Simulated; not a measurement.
**Si2C: one candidate of a structure search**

Where does this trial cell of Si2C go when cell and atoms are let free?

Program: an electronic-structure code. Level of theory: DFT PBE, scalar-relativistic, plane waves, PAW. These are calculated values, not measurements.

## 1. The structure to begin with

It takes space group Fm-3m (No. 225, cubic). The conventional cell has a = 5.327 Å, b = 5.327 Å, c = 5.327 Å, α = 90.00°, β = 90.00°, γ = 90.00°. Si (site symmetry -43m) is surrounded by 4 C at 2.31 Å. C (site symmetry m-3m) has 8 Si at 2.31 Å as nearest neighbours.

Coordinates:

```cif
data_structure
_symmetry_space_group_name_H-M 'Fm-3m'
_symmetry_Int_Tables_number 225
_cell_length_a 5.3271
_cell_length_b 5.3271
_cell_length_c 5.3271
_cell_angle_alpha 90.000
_cell_angle_beta 90.000
_cell_angle_gamma 90.000
_cell_volume 151.17
loop_
_atom_site_label
_atom_site_type_symbol
_atom_site_symmetry_multiplicity
_atom_site_Wyckoff_symbol
_atom_site_fract_x
_atom_site_fract_y
_atom_site_fract_z
_atom_site_occupancy
Si1 Si 8 c 0.25000 0.75000 0.75000 1
C1 C 4 a 0.00000 0.00000 0.00000 1
```

Recipe of the guess: species swapped into a database cell of PIr2 (Fm-3m, No. 225), with C on the P sites and Si on the Ir sites. The dimensions are guesses.

## 2. A first look at the guess

input.yaml

```yaml
crystal:
  lattice:
    - [0.0, 2.66355528, 2.66355528]
    - [2.66355528, 0.0, 2.66355528]
    - [2.66355528, 2.66355528, 0.0]
  atoms:
    - { symbol: Si, position: [0.25, 0.25, 0.25] }
    - { symbol: Si, position: [0.75, 0.75, 0.75] }
    - { symbol: C, position: [0.0, 0.0, 0.0] }
basis:
  ecutwfc: 420
kpoints:
  mp_grid: { grid: [6, 6, 6] }
hamiltonian:
  xc: pbe
scf:
  occupations: { method: gaussian, width: 0.1 }
  lower_state_search: "off"
output:
  forces: true
  stress: true
  eigenvalues: true
```

Run with:

```bash
$ dft run input.yaml --threads 1 --pin off --max-ram 2560MiB --backend cpu --events-out ev --progress --plain --runs-dir out
```

The log of the run (excerpt; [...] marks lines left out):

```text
Warning: RAYON_NUM_THREADS=1 ignored (pool sized by the plan → 1); use --threads N
[...]
Pseudopotentials: kind: paw
Pseudopotential: Si, paw, valence charge 4, recommended cutoff 420 eV (normal), Si.paw
Pseudopotential: C, paw, valence charge 4, recommended cutoff 420 eV (normal), C.paw
Functional definition: PBE
[...]
Crystal: 3 atoms, lattice volume = 37.793 Å³
Basis set: ecut = 420 eV, 725 PW (Γ), exchange–correlation on 54×54×54 points (8 copies of the dense FFT grid, shifted against one another)
Bands: 10, of which v1, the nominal top of the filled ones, is band 6 counted from 1 (5 counted from 0)
Symmetry: 48 space group operations
Space group: Fm-3m (ITA 225), of the structure as read, at distance tolerance 3.4e-5 Å
k-points: 16 of 216
[...]
SCF iter   1: F=—  HF=-1517.937497 eV  |F-HF|=—  |Δ(HF+E_count)|=         —  Δρ=1.78e-3  dr2=7.10e-4  ethr=1.77e-3  ⟨swp⟩=5.1  Hψ=1109  notcnv=0
[...]
SCF iter   6: F=-1517.938125 eV  HF=-1517.938125 eV  |F-HF|=1.18e-10  |Δ(HF+E_count)|=   1.20e-9  Δρ=6.43e-7  dr2=2.17e-10  ethr=2.80e-11  ⟨swp⟩=1.6  Hψ=497  notcnv=0
[...]
SCF converged after 6 iterations
Free energy (F): -1517.938125 eV
[...]
E sigma→0 (E₀):  -1517.932853 eV
Entropy (-TS):   -0.010545 eV (-3.515 meV/atom)
Fermi energy:    9.907554 eV
[...]
--- Forces (eV/Å), atoms counted from 1 ---
  atom   1  Si    -0.00000000     0.00000000     0.00000000
  atom   2  Si     0.00000000    -0.00000000     0.00000000
  atom   3  C     -0.00000000     0.00000000     0.00000000
[...]
--- Stress (GPa, compression-positive) ---
        1.468001      -0.000000      -0.000000
        0.000000       1.468001      -0.000000
        0.000000      -0.000000       1.468001
  P = ⅓ Tr σ = 1.4680 GPa (14.680 kbar)
--- Band table (eV; the first three rows and the last of 16) ---
  k-point 0: bands = ["-5.6482", "6.8995", "6.8995", "6.8995", "7.0394", "9.1298", "9.1298", "9.1298", "10.7741", "15.4342"]
[...]
```

It took 0.71 s on 1 thread of Arm Neoverse V2, shared host; peak memory 0.26 GiB.

The probe gives pressure 1.5 GPa, largest force 0.00 eV/Å, gap on this mesh none (metal). The relaxation goes to the converged mesh at once.

## 3. Spin check on a coarse mesh

input.yaml, as its differences from that of step 2:

```diff
@@ -8,3 +8,3 @@
     - { symbol: Si, position: [0.75, 0.75, 0.75] }
-    - { symbol: C, position: [0.0, 0.0, 0.0] }
+    - { symbol: C, position: [0.0, 0.0, 0.0], spin: 1.0 }
 basis:
@@ -22 +22,4 @@
   eigenvalues: true
+  populations: true
+magnetization:
+  spin_polarized: true
```

Run with:

```bash
$ dft run input.yaml --threads 1 --pin off --max-ram 2560MiB --backend cpu --events-out ev --progress --plain --runs-dir out
```

The log of the run (excerpt; [...] marks lines left out):

```text
[...]
SCF converged after 16 iterations
Magnetization: 0.0000 μB (6.0000 up, 6.0000 down)
Absolute magnetization: 0.0000 μB (∫|ρ↑−ρ↓|, with the PAW one-centre terms)
Spin contamination: 0.0000 ħ² per cell (⟨S²⟩ above its minimum at these occupations)
Per-site moments (μB) at R_I (Å): [(1.3807781395305952e-6, 0.9515164464564717), (1.3807781395554412e-6, 0.9515164464564717), (-1.1690439048440907e-6, 0.9515164464564717)]
Free energy (F): -1517.938125 eV
[...]
E sigma→0 (E₀):  -1517.932853 eV
Entropy (-TS):   -0.010545 eV (-3.515 meV/atom)
Fermi energy:    9.907550 eV
[...]
--- Forces (eV/Å), atoms counted from 1 ---
  atom   1  Si    -0.00000000    -0.00000000    -0.00000000
  atom   2  Si     0.00000000     0.00000000     0.00000000
  atom   3  C     -0.00000000     0.00000000     0.00000000
[...]
--- Stress (GPa, compression-positive) ---
        1.468001       0.000000      -0.000000
       -0.000000       1.468001       0.000000
        0.000000       0.000000       1.468001
  P = ⅓ Tr σ = 1.4680 GPa (14.680 kbar)
--- Band table (eV; the first three rows and the last of 32) ---
  k-point 0 ↑: bands = ["-5.6482", "6.8995", "6.8995", "6.8995", "7.0394", "9.1298", "9.1298", "9.1298", "10.7741", "15.4342", "15.4342"]
[...]
--- Löwdin populations: 3 sites ---
  site symbol       q [e]    m [muB]
     0     Si      3.5484     0.0000
     1     Si      3.5484     0.0000
     2      C      4.6696    -0.0000
  spilling = 0.019470 (of n_electrons = 12.000000)
```

Wall time 2.4 s (1 thread of Arm Neoverse V2, shared host); peak memory 0.26 GiB.

Per atom:

```
atom  Löwdin electrons
 Si1              3.55
 Si2              3.55
  C3              4.67
```

The Löwdin counts miss 0.23 of the 12 electrons, which the atomic orbitals do not span, so they are no charges.

The same cell is solved with trial moments on C. The largest site moment that stays is 0.00 μB and the cell's total 0.00 μB. The workflow keeps spin only above 0.25 μB on a site, so the next run goes without spin.

## 4. Final relaxation

input.yaml

```yaml
crystal:
  lattice:
    - [0.0, 2.66355528, 2.66355528]
    - [2.66355528, 0.0, 2.66355528]
    - [2.66355528, 2.66355528, 0.0]
  atoms:
    - { symbol: Si, position: [0.25, 0.25, 0.25] }
    - { symbol: Si, position: [0.75, 0.75, 0.75] }
    - { symbol: C, position: [0.0, 0.0, 0.0] }
basis:
  ecutwfc: 420
kpoints:
  mp_grid: { grid: [16, 16, 16] }
hamiltonian:
  xc: pbe
scf:
  occupations: { method: gaussian, width: 0.1 }
output:
  forces: true
  stress: true
  eigenvalues: true
relax:
  adjacent_minimum: "off"
  f_tol: 0.01
  max_steps: 80
  cell: { stress_tol: 0.05 }
```

Run with:

```bash
$ dft run input.yaml --threads 1 --pin off --max-ram 2560MiB --backend cpu --events-out ev --progress --plain --runs-dir out
```

The log of the run (excerpt; [...] marks lines left out):

```text
Warning: RAYON_NUM_THREADS=1 ignored (pool sized by the plan → 1); use --threads N
[...]
Pseudopotentials: kind: paw
Pseudopotential: Si, paw, valence charge 4, recommended cutoff 420 eV (normal), Si.paw
Pseudopotential: C, paw, valence charge 4, recommended cutoff 420 eV (normal), C.paw
Functional definition: PBE
[...]
Crystal: 3 atoms, lattice volume = 37.793 Å³
Basis set: ecut = 420 eV, 725 PW (Γ), exchange–correlation on 54×54×54 points (8 copies of the dense FFT grid, shifted against one another)
Bands: 10, of which v1, the nominal top of the filled ones, is band 6 counted from 1 (5 counted from 0)
Symmetry: 48 space group operations
Space group: Fm-3m (ITA 225), of the structure as read, at distance tolerance 3.4e-5 Å
k-points: 145 of 4096
[...]
SCF iter   1: F=—  HF=-1517.983805 eV  |F-HF|=—  |Δ(HF+E_count)|=         —  Δρ=5.58e-3  dr2=1.79e-2  ethr=1.77e-3  ⟨swp⟩=5.2  Hψ=10147  notcnv=0
[...]
       -0.000000      -0.046150      -0.000000
       -0.000000      -0.000000      -0.046150
  P = ⅓ Tr σ = -0.0461 GPa (-0.461 kbar)
--- Band table (eV; the first three rows and the last of 145) ---
  k-point 0: bands = ["-5.6731", "6.8373", "6.8373", "6.8373", "6.9896", "9.1466", "9.1466", "9.1466", "10.8054", "15.4583"]
[...]
--- Relaxed structure (2 steps of the walk, 2 accepted, 1 SCFs on fresh bases) ---
  F+E_penalty+E_count = -1517.97988886 eV   max|allowed force component| = 4.564e-16 eV/Å   (the final SCF, on the basis selected at the relaxed cell)
  cell:  # Å, volume = 37.7738 Å³
    - [-2.2929174148030154e-34, 2.6630956077895203, 2.6630956077895203]
    - [2.6630956077895203, -2.5476860164477946e-34, 2.6630956077895203]
    - [2.6630956077895203, 2.6630956077895203, -1.2738430082238973e-34]
  atoms:
    - { symbol: Si, position: [0.24999999999999997, 0.24999999999999997, 0.24999999999999997] }
    - { symbol: Si, position: [0.7499999999999998, 0.7499999999999998, 0.7499999999999998] }
    - { symbol: C, position: [-1.6683273460231935e-34, 1.557858718145059e-34, 1.5879865257481865e-34] }
```

It took 12 s on 1 thread of Arm Neoverse V2, shared host; peak memory 0.35 GiB.

Relaxation path:

```csv
step,energy from step 1 (eV/cell),largest force component (eV/Å),pressure (GPa),volume (Å³)
1,0.0000,0.0000,-0.09,37.79
2,0.0000,0.0000,-0.05,37.77
3,0.0000,0.0000,-0.05,37.77
```

Step 1 is the start. Step 3 repeats the geometry before it on a plane-wave basis chosen anew for that cell, so its energy need not be comparable with the rows above.

Lengths and angles in the start's conventional setting:

|  | before | after | change |
| --- | --- | --- | --- |
| a (Å) | 5.327 | 5.326 | 0.0 % |
| b (Å) | 5.327 | 5.326 | 0.0 % |
| c (Å) | 5.327 | 5.326 | 0.0 % |
| volume (Å³/atom) | 12.60 | 12.59 | -0.1 % |
| shortest distance (Å) | 2.307 | 2.306 | 0.0 % |
| space group (0.01 Å) | Fm-3m | Fm-3m | same |

Forces and stress were held to the start's 48 operations: a distortion of lower symmetry was not tested.

## 5. The same system, input altered

input.yaml

```yaml
crystal:
  lattice:
    - [0.0, 2.6630956078, 2.6630956078]
    - [2.6630956078, 0.0, 2.6630956078]
    - [2.6630956078, 2.6630956078, 0.0]
  atoms:
    - { symbol: Si, position: [0.25, 0.25, 0.25] }
    - { symbol: Si, position: [0.75, 0.75, 0.75] }
    - { symbol: C, position: [0.0, 0.0, 0.0] }
basis:
  ecutwfc: 420
kpoints:
  mp_grid: { grid: [16, 16, 16] }
hamiltonian:
  xc: pbe
  hubbard: { sites: [{ species: C, l: p, u_eff: 40.0 }] }
scf:
  occupations: { method: gaussian, width: 0.1 }
  max_iter: 100
output:
  forces: true
  eigenvalues: true
  stress: true
```

Run with:

```bash
$ dft run input.yaml --threads 1 --pin off --max-ram 2560MiB --backend cpu --events-out ev --progress --plain --runs-dir out
```

The log of the run (excerpt; [...] marks lines left out):

```text
Warning: RAYON_NUM_THREADS=1 ignored (pool sized by the plan → 1); use --threads N
Si: projections on atomic orbitals take those of the free atom [Ne] 3s2 3p2, of charge +0.00 (hamiltonian.pseudopotentials.projection_atoms); the dataset's partial waves leave at most 6.1e-8 of an orbital's norm unspanned inside its sphere
C: projections on atomic orbitals take those of the free atom [He] 2s2 2p2, of charge +0.00 (hamiltonian.pseudopotentials.projection_atoms); the dataset's partial waves leave at most 3.7e-9 of an orbital's norm unspanned inside its sphere
[...]
Pseudopotentials: kind: paw
Pseudopotential: Si, paw, valence charge 4, recommended cutoff 420 eV (normal), Si.paw
Pseudopotential: C, paw, valence charge 4, recommended cutoff 420 eV (normal), C.paw
Functional definition: PBE
[...]
Crystal: 3 atoms, lattice volume = 37.774 Å³
[...]
SCF iter   9: F=-1488.151254 eV  HF=-1488.151254 eV  |F-HF|=1.93e-9  |Δ(HF+E_count)|=   5.97e-7  Δρ=2.08e-6  dr2=2.45e-9  ethr=8.33e-10  ⟨swp⟩=9.0  Hψ=10758  notcnv=0
[...]
SCF converged after 9 iterations
Free energy (F): -1488.151254 eV
[...]
E sigma→0 (E₀):  -1488.149489 eV
Entropy (-TS):   -0.003530 eV (-1.177 meV/atom)
Fermi energy:    11.645439 eV
[...]
--- Forces (eV/Å), atoms counted from 1 ---
  atom   1  Si    -0.00000000     0.00000000     0.00000000
  atom   2  Si     0.00000000     0.00000000    -0.00000000
  atom   3  C     -0.00000000     0.00000000     0.00000000
[...]
--- Stress (GPa, compression-positive) ---
       42.449015       0.000000       0.000000
        0.000000      42.449015      -0.000000
        0.000000      -0.000000      42.449015
  P = ⅓ Tr σ = 42.4490 GPa (424.490 kbar)
--- Band table (eV; the first three rows and the last of 145) ---
  k-point 0: bands = ["-7.9637", "4.5094", "9.6574", "9.6574", "9.6574", "11.9005", "12.2646", "12.2646", "12.2646", "16.0816"]
[...]
Occupation matrices written to <dir>
```

It took 6.4 s on 1 thread of Arm Neoverse V2, shared host; peak memory 0.35 GiB.

## 6. Checking the result

The run converged and reported no error, with warnings (filled band counts differ across k points). It gives a pressure of 42 GPa, far from the sound run.

Look at the input: hamiltonian.hubbard.sites is [{species: C, l: p, u_eff: 40.0}]. The U is far outside the few eV that correlated shells need; it reshapes the shell's occupations.

The way back: delete hamiltonian.hubbard.sites.

```
    run     ending                                        energy change  pressure (GPa)  gap (eV)  force (eV/Å)  cycles   time
 step 4  converged                                                    0             0.0      0.00          0.00       -   12 s
altered  converged  +9.94 eV/atom (U changed: no physical gain or loss)            42.4      0.00          0.00       9  6.4 s
```

Changing the Hubbard U moves the energy by +9.94 eV/atom, and the pressure goes from 0.0 to 42.4 GPa. The U term adds an energy of its own, so the shift says nothing about which run is better.

## 7. Results

```
                              quantity                                                                      value
symmetry at the end (tolerance 0.05 Å)                                                space group Fm-3m (No. 225)
                     conventional cell  a = 5.326 Å, b = 5.326 Å, c = 5.326 Å, α = 90.00°, β = 90.00°, γ = 90.00°
                                volume                                                              12.59 Å³/atom
              energy over the elements                                                              +1.53 eV/atom
                       gap on the mesh                                                               none (metal)
```

What this shows: The space group Fm-3m (No. 225) is kept, at nearly the size of the first guess. With a positive formation energy it can't be a ground state. No finished test with a distortion of lower symmetry is shown, so the end may be a saddle point. Other magnetic orders were not searched.
